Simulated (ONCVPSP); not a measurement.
# An ONCV potential for cobalt, from input to tests

Aim: build the potential from the settings below, then test how well it stands in for the atom: other configurations, scattering, ghost states and the plane-wave cutoff that it needs.

The numbers are computed with ONCVPSP 4.0.1 (PBEsol, scalar-relativistic, spin-unpolarised reference atom).

**1. The atom and the settings**

Typed settings, in words:

```json
{
 "element": "cobalt (Co, Z = 27)",
 "type": "optimised norm-conserving Vanderbilt (ONCV)",
 "frozen core": "[Ne]",
 "valence charge": "17",
 "reference configuration": "3s2 3p6 3d7 4s2",
 "partial waves": "3s+4s: rc 1.05 bohr, ncon 4, nbas 7, qcut 12.8 1/bohr, 3 projectors, debl 3.7 Ha; 3p: rc 1.00 bohr, ncon 4, nbas 7, qcut 16.5 1/bohr, 1 projector; 3d: rc 1.00 bohr, ncon 4, nbas 8, qcut 16.7 1/bohr, 2 projectors, debl 2.1 Ha",
 "local potential": "polynomial inside 0.70 bohr (lpopt 4, dvloc0 0 Ha)",
 "core correction": "not asked for"
}
```

**2. Generation**

Input file Co.dat:

```
# ATOM AND REFERENCE CONFIGURATION
# atsym  z   nc   nv     iexc    psfile
  Co 27.00    3    4  -116133      upf
#
#   n    l    f
    1    0    2.00
    2    0    2.00
    2    1    6.00
    3    0    2.00
    3    1    6.00
    3    2    7.00
    4    0    2.00
#
# PSEUDOPOTENTIAL AND OPTIMIZATION
# lmax
    2
#
#   l,   rc,      ep,       ncon, nbas, qcut
    0    1.05    0.00    4    7   12.80
    1    1.00    0.00    4    7   16.50
    2    1.00    0.00    4    8   16.70
#
# LOCAL POTENTIAL
# lloc, lpopt,  rc(5),   dvloc0
    4    4    0.70    0.00
#
# VANDERBILT-KLEINMAN-BYLANDER PROJECTORs
# l, nproj, debl
    0    3    3.70
    1    1    1.30
    2    2    2.10
#
# MODEL CORE CHARGE
# icmod, fcfact, rcfact
    0    0.00    0.00
#
# LOG DERIVATIVE ANALYSIS
# epsh1, epsh2, depsh
   -5.00    5.00    0.04
#
# OUTPUT GRID
# rlmax, drl
    6.00    0.01
#
# TEST CONFIGURATIONS
# ncnf
    4
# nvcnf
#   n    l    f
    4
    3    0    2.00
    3    1    6.00
    3    2    7.00
    4    0    1.00
#
    4
    3    0    2.00
    3    1    6.00
    3    2    7.00
    4    0    0.00
#
    4
    3    0    2.00
    3    1    6.00
    3    2    6.00
    4    0    0.00
#
    5
    3    0    2.00
    3    1    6.00
    3    2    7.00
    4    0    0.00
    4    1    2.00
#
```

Command:

```
$ oncvpsp.x < Co.dat > Co.out
```

The output, Co.out (without the consistency checks and plot data):

```text
ONCVPSP  (Optimized Norm-Conservinng Vanderbilt PSeudopotential)
scalar-relativistic version 4.0.1

#   n    l    f        energy (Ha)
    1    0    2.00    -2.7876397E+02
    2    0    2.00    -3.3003638E+01
    2    1    6.00    -2.8276911E+01
    3    0    2.00    -3.7534896E+00
    3    1    6.00    -2.4074667E+00
    3    2    7.00    -3.0244096E-01
    4    0    2.00    -2.0173199E-01

Reference configufation results
  iterations    31
  all-electron total energy (Ha)   -1.39190198D+03

Begin loop to  construct optimized pseudo wave functions
and semi-local pseudopoentials for all angular momenta

   Wellstate for l =  0  n =  6
     eigenvalue =   3.4983
     asymptotic potential =   3.9983
     half-point radius =  3.0908

Calculating optimized projector #   1

 for l=   0

    Fraction of norm inside rc  0.840003
    Optimizing pswf for qcut=  12.78 a_B^-1,  ecut=  81.72 Ha
    Residual kinetic energy error=  5.12D-07 Ha

    Energy error per electron        Cutoff
         Ha          eV             Ha
         0.01000     0.27211       43.29
         0.00100     0.02721       55.19
         0.00010     0.00272       64.64
         0.00001     0.00027       72.40

Calculating optimized projector #   2

 for l=   0

    Fraction of norm inside rc  0.028417
    Optimizing pswf for qcut=  12.78 a_B^-1,  ecut=  81.72 Ha
    Residual kinetic energy error=  1.21D-07 Ha

    Energy error per electron        Cutoff
         Ha          eV             Ha
         0.01000     0.27211       29.15
         0.00100     0.02721       45.12
         0.00010     0.00272       57.62
         0.00001     0.00027       67.46

Calculating optimized projector #   3

 for l=   0

    Fraction of norm inside rc  0.032268
    Optimizing pswf for qcut=  12.78 a_B^-1,  ecut=  81.72 Ha
    Residual kinetic energy error=  7.08D-07 Ha

    Energy error per electron        Cutoff
         Ha          eV             Ha
         0.01000     0.27211       36.17
         0.00100     0.02721       51.50
         0.00010     0.00272       63.52
         0.00001     0.00027       73.10

Calculating optimized projector #   1

 for l=   1

    Fraction of norm inside rc  0.750124
    Optimizing pswf for qcut=  16.50 a_B^-1,  ecut= 136.17 Ha
    Residual kinetic energy error=  7.01D-08 Ha

    Energy error per electron        Cutoff
         Ha          eV             Ha
         0.01000     0.27211       27.95
         0.00100     0.02721       64.21
         0.00010     0.00272       85.33
         0.00001     0.00027      101.58

   Wellstate for l =  2  n =  4
     eigenvalue =   1.7976
     asymptotic potential =   2.2976
     half-point radius =  2.1693

Calculating optimized projector #   1

 for l=   2

    Fraction of norm inside rc  0.562973
    Optimizing pswf for qcut=  16.71 a_B^-1,  ecut= 139.64 Ha
    Residual kinetic energy error=  4.98D-07 Ha

    Energy error per electron        Cutoff
         Ha          eV             Ha
         0.01000     0.27211       81.40
         0.00100     0.02721       99.24
         0.00010     0.00272      113.47
         0.00001     0.00027      124.51

Calculating optimized projector #   2

 for l=   2

    Fraction of norm inside rc  0.136697
    Optimizing pswf for qcut=  16.71 a_B^-1,  ecut= 139.64 Ha
    Residual kinetic energy error=  4.51D-07 Ha

    Energy error per electron        Cutoff
         Ha          eV             Ha
         0.01000     0.27211       78.87
         0.00100     0.02721       98.68
         0.00010     0.00272      114.29
         0.00001     0.00027      126.42

Construct Vanderbilt / Kleinmman-Bylander projectors

B matrix Hermiticity error, ll=   0
   1   2    3.7401E-04
   1   3    8.5196E-04
   2   3   -1.1867E-04

  Orthonormal projector coefficients  2.9706E+01  5.5815E+00  5.1716E-01

B matrix Hermiticity error, ll=   2
   1   2    3.1773E-04

  Orthonormal projector coefficients -1.4243E+01 -2.7332E+00

Pseudoatom total energy -144.931325

Diagnostic tests using Vanderbilt-Kleinman-Bylander pseudopotentials
  1 or more projectors used as specified by nproj input data

   l    rcore       rmatch      e in        delta e   norm test  slope test

   0   1.0517462   1.0836795  -3.7534896  -0.0000099   1.0002017   1.0002155
   0   1.0517462   1.0836795  -0.2017320   0.0000090   1.0000951   1.0000799
   0   1.0517462   1.0836795   3.4982680   0.0002258   1.0005366   1.0005366

   1   1.0025986   1.0330397  -2.4074667  -0.0000382   0.9999908   1.0000256

   2   1.0025986   1.0330397  -0.3024410  -0.0000011   1.0001202   1.0001153
   2   1.0025986   1.0330397   1.7975590  -0.0000204   1.0003561   1.0003561

 Testing for bound ghosts
   n   l    E NL Schr. Eq   E Basis Diag.   E Cutoff

   1   0       -3.753500       -3.753439    237.75
   2   0       -0.201723        0.183956    237.75

   2   1       -2.407505       -2.406771    153.86

   3   2       -0.302442       -0.277683    342.25

 Testing for highly-localized positive-energy ghosts
       l    <radius>/rc     E Basis Diag.   E Cutoff

       0        0.882225       39.045828    237.75  WARNING - GHOST(+)

Test configuration 0

   n   l     f        eae           eps        diff
   1   0  2.0000 -278.76397181
   2   0  2.0000  -33.00363803
   2   1  6.0000  -28.27691133
   3   0  2.0000   -3.75348965   -3.75349951   -9.86D-06
   3   1  6.0000   -2.40746673   -2.40750490   -3.82D-05
   3   2  7.0000   -0.30244096   -0.30244208   -1.12D-06
   4   0  2.0000   -0.20173199   -0.20172298    9.01D-06

    Total energies and differences
      AE_ref= -1.39190198D+03  AE_tst= -1.39190198D+03  dif=  0.00D+00
      PS_ref= -1.44931325D+02  PS_tst= -1.44931325D+02  dif=  3.69D-13
      PSP excitation error= -3.69D-13

Test configuration 1

   n   l     f        eae           eps        diff
   1   0  2.0000 -279.09026526
   2   0  2.0000  -33.32272460
   2   1  6.0000  -28.59660549
   3   0  2.0000   -4.07783580   -4.07769709    1.39D-04
   3   1  6.0000   -2.73232393   -2.73220582    1.18D-04
   3   2  7.0000   -0.62431928   -0.62438984   -7.06D-05
   4   0  1.0000   -0.46887389   -0.46883286    4.10D-05

    Total energies and differences
      AE_ref= -1.39190198D+03  AE_tst= -1.39156955D+03  dif=  3.32D-01
      PS_ref= -1.44931325D+02  PS_tst= -1.44598883D+02  dif=  3.32D-01
      PSP excitation error= -1.12D-05

Test configuration 2

   n   l     f        eae           eps        diff
   1   0  2.0000 -279.46978424
   2   0  2.0000  -33.69111342
   2   1  6.0000  -28.96592460
   3   0  2.0000   -4.45274465   -4.45240567    3.39D-04
   3   1  6.0000   -3.10755214   -3.10721409    3.38D-04
   3   2  7.0000   -0.99352301   -0.99370830   -1.85D-04

    Total energies and differences
      AE_ref= -1.39190198D+03  AE_tst= -1.39095592D+03  dif=  9.46D-01
      PS_ref= -1.44931325D+02  PS_tst= -1.43985270D+02  dif=  9.46D-01
      PSP excitation error=  3.78D-06

Test configuration 3

   n   l     f        eae           eps        diff
   1   0  2.0000 -280.20169538
   2   0  2.0000  -34.44499710
   2   1  6.0000  -29.71778738
   3   0  2.0000   -5.16071009   -5.16109403   -3.84D-04
   3   1  6.0000   -3.80682645   -3.80709788   -2.71D-04
   3   2  6.0000   -1.65852407   -1.65830569    2.18D-04

    Total energies and differences
      AE_ref= -1.39190198D+03  AE_tst= -1.38963893D+03  dif=  2.26D+00
      PS_ref= -1.44931325D+02  PS_tst= -1.42668162D+02  dif=  2.26D+00
      PSP excitation error= -1.07D-04

Test configuration 4

   n   l     f        eae           eps        diff
   1   0  2.0000 -278.89114150
   2   0  2.0000  -33.12344556
   2   1  6.0000  -28.39712118
   3   0  2.0000   -3.88061288   -3.87937869    1.23D-03
   3   1  6.0000   -2.53487922   -2.53368994    1.19D-03
   3   2  7.0000   -0.42526147   -0.42431054    9.51D-04
   4   1  2.0000   -0.10275438   -0.10282375   -6.94D-05

    Total energies and differences
      AE_ref= -1.39190198D+03  AE_tst= -1.39157064D+03  dif=  3.31D-01
      PS_ref= -1.44931325D+02  PS_tst= -1.44600970D+02  dif=  3.30D-01
      PSP excitation error=  9.86D-04
```

Run time: 3.9 s. Hardware: 1 thread of Intel Xeon Platinum 8488C, shared host.

Partial waves on a coarse radial grid (AE all-electron, PS pseudo):

```
r (bohr)    3s AE   3s PS
   0.053   0.2283  0.0580
   0.105  -0.3498  0.1240
   0.158  -0.6583  0.2080
   0.210  -0.6119  0.3107
   0.262  -0.3482  0.4329
   0.315   0.0117  0.5731
   0.368   0.3729  0.7206
   0.420   0.6809  0.8625
   0.473   0.9268  0.9937
   0.525   1.0976  1.1000
   0.578   1.2068  1.1794
   0.630   1.2590  1.2251
   0.683   1.2682  1.2395
   0.735   1.2444  1.2246
   0.788   1.1964  1.1851
   0.840   1.1334  1.1280
   0.893   1.0592  1.0572
   0.945   0.9814  0.9808
   0.998   0.9004  0.9002
   1.050   0.8218  0.8217
   1.102   0.7459  0.7458
   1.155   0.6725  0.6723
   1.208   0.6037  0.6035
   1.260   0.5411  0.5410
   1.313   0.4825  0.4824
   1.365   0.4301  0.4300
```

**3. The configuration tests of the same run**

Energies count from the reference configuration 3s2 3p6 3d7 4s2; the error is all-electron less pseudo.

| valence configuration | charge | ΔE all-electron (eV) | error AE − PS (meV) |
| --- | --- | --- | --- |
| 3s2 3p6 3d7 4s1 | +1 | 9.046 | -0.3 |
| 3s2 3p6 3d7 4s0 | +2 | 25.744 | +0.1 |
| 3s2 3p6 3d6 4s0 | +3 | 61.581 | -2.9 |
| 3s2 3p6 3d7 4s0 4p2 | 0 | 9.016 | +27 |

**4. Does it scatter like the atom?**

Taken from the files of the generation run. The phase is arctan(r·R′/R) of the radial function R, unwrapped, with energies in Ha. A pole is an energy at which the radial function vanishes at the test radius. The pseudo phase is shifted by a multiple of π to meet the all-electron one at the reference energy. Levels narrower than the energy grid can be missing from the poles. The last column is the largest difference on the grid between −0.5 and +0.5 Ha.

| channel | radius (bohr) | reference (Ha) | poles AE | poles PS | window around the reference with phases within 0.05 rad (Ha) | largest difference near zero (rad) |
| --- | --- | --- | --- | --- | --- | --- |
| s | 1.06 | -0.20 | -1.67 | -1.67 | the whole range | 0.000 |
| p | 1.01 | -2.41 | 0.36 | 0.33 | below 5.0 | 0.003 |
| d | 1.01 | -0.30 | 2.17 | 2.17 | the whole range | 0.000 |

Phases (rad) along the scan:

```
E (Ha)    p AE    p PS    d AE    d PS
 -4.96   0.396   0.389   1.060   1.060
 -4.48   0.071   0.065   1.009   1.009
 -4.00  -0.318  -0.323   0.942   0.942
 -3.52  -0.677  -0.680   0.852   0.852
 -3.04  -0.945  -0.946   0.726   0.726
 -2.56  -1.130  -1.130   0.541   0.541
 -2.08  -1.259  -1.259   0.267   0.267
 -1.60  -1.352  -1.353  -0.109  -0.109
 -1.12  -1.423  -1.424  -0.520  -0.520
 -0.64  -1.480  -1.482  -0.856  -0.856
 -0.16  -1.527  -1.529  -1.091  -1.091
  0.32  -1.567  -1.570  -1.252  -1.252
  0.80  -1.603  -1.607  -1.366  -1.366
  1.28  -1.636  -1.642  -1.452  -1.452
  1.76  -1.667  -1.675  -1.521  -1.521
  2.24  -1.698  -1.708  -1.579  -1.579
  2.72  -1.729  -1.742  -1.630  -1.631
  3.20  -1.762  -1.778  -1.679  -1.679
  3.68  -1.796  -1.818  -1.726  -1.726
  4.16  -1.834  -1.863  -1.776  -1.776
  4.64  -1.878  -1.917  -1.830  -1.830
```

**5. Convergence and ghost test**

Read off the output, the cutoffs (Ha) at which the residual kinetic energy of the hardest occupied pseudo-wave falls to 1 and 0.1 mHa per electron: 99 Ha and 113 Ha.

The program's own ghost test: no bound ghost flagged; GHOST(+) flagged for s at 1062.5 eV.

Cutoff (Ha) at which the first wave of each channel reaches a given error (Ha per electron):

```
  error     s      p      d
1.0e-02  43.3   28.0   81.4
3.2e-03  49.5   45.8   90.9
1.0e-03  55.2   64.2   99.2
3.2e-04  60.2   75.6  106.7
1.0e-04  64.6   85.3  113.5
3.2e-05  68.4   93.8  119.4
1.0e-05  72.4  101.6  124.5
```

**6. Outcome**

```
                                                quantity                             value
  cutoffs for 1 and 0.1 mHa per electron, occupied waves                  99 Ha and 113 Ha
                                            bound ghosts                        none found
                                          GHOST(+) flags                      s at 1062 eV
                            largest test error (AE − PS)  +27 meV, for 3s2 3p6 3d7 4s0 4p2
largest phase difference near zero energy, channels read                         0.003 rad
```

By total energies transferability is fair: the largest error is 27 meV on 9.0 eV, for 3s2 3p6 3d7 4s0 4p2. By its cutoff, 99 Ha for the looser tolerance, it is very hard. At the looser tolerance the 3d wave is the slowest; 3p needs 64 Ha. No bound ghost shows below the valence levels. Near zero energy the phases of the channels with partial waves agree within 0.003 rad. The program also flags highly localised states, GHOST(+) (s). All of this concerns the isolated atom, not yet a solid.
